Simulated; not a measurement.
# SrCo2As2: the cost of one run

Program: an electronic-structure code. Level of theory: DFT PBE, scalar-relativistic, plane waves, PAW. These are calculated values, not measurements.

These runs use a low cutoff (300 eV) and a coarse mesh on purpose, to show what cheap settings give: their numbers aren't properties of the material.

## Step 1: The starting structure

It takes space group I4/mmm (No. 139, tetragonal). Conventional cell: a = 3.982 Å, b = 3.982 Å, c = 11.449 Å, α = 90.00°, β = 90.00°, γ = 90.00°. Sr (site symmetry 4/mmm) is surrounded by 8 As at 3.29 Å and 8 Co at 3.49 Å. Around Co (site symmetry -4m2) lie 4 As at 2.30 Å. Around As (site symmetry 4mm) lie 4 Co at 2.30 Å and 4 Sr at 3.29 Å.

As a file:

```
CELL_PARAMETERS angstrom
-1.99076 1.99076 5.72436
1.99076 -1.99076 5.72436
1.99076 1.99076 -5.72436
ATOMIC_POSITIONS crystal
Sr 0.00000 0.00000 0.00000
Co 0.75000 0.25000 0.50000
Co 0.25000 0.75000 0.50000
As 0.35135 0.35135 0.00000
As 0.64865 0.64865 0.00000
```

Starting moments: Co 1.50 μB.

## Step 2: Relaxing cell and atoms

Contents of input.yaml:

```yaml
crystal:
  lattice:
    - [-1.9907572976, 1.9907572976, 5.7243631815]
    - [1.9907572976, -1.9907572976, 5.7243631815]
    - [1.9907572976, 1.9907572976, -5.7243631815]
  atoms:
    - { symbol: Sr, position: [0.0, 0.0, 0.0] }
    - { symbol: Co, position: [0.75, 0.25, 0.5], spin: 1.5 }
    - { symbol: Co, position: [0.25, 0.75, 0.5], spin: 1.5 }
    - { symbol: As, position: [0.35135471, 0.35135471, 0.0] }
    - { symbol: As, position: [0.64864529, 0.64864529, 0.0] }
basis:
  ecutwfc: 300
  ecutrho_ratio: 4
kpoints:
  mp_grid: { grid: [6, 6, 6] }
hamiltonian:
  xc: pbe
scf:
  occupations: { method: gaussian, width: 0.05 }
output:
  forces: true
  stress: true
  eigenvalues: true
  populations: true
magnetization:
  spin_polarized: true
relax:
  f_tol: 0.01
  max_steps: 60
  cell: { stress_tol: 0.04 }
```

Started as:

```
dft run input.yaml --threads 1 --pin off --max-ram 2560MiB --backend cpu --events-out ev --progress --plain --runs-dir out
```

**Question.** How long does this run take on 1 thread of AMD EPYC, shared host, and how much memory does it need?

About 20 min, with a peak of 0.52 GiB.
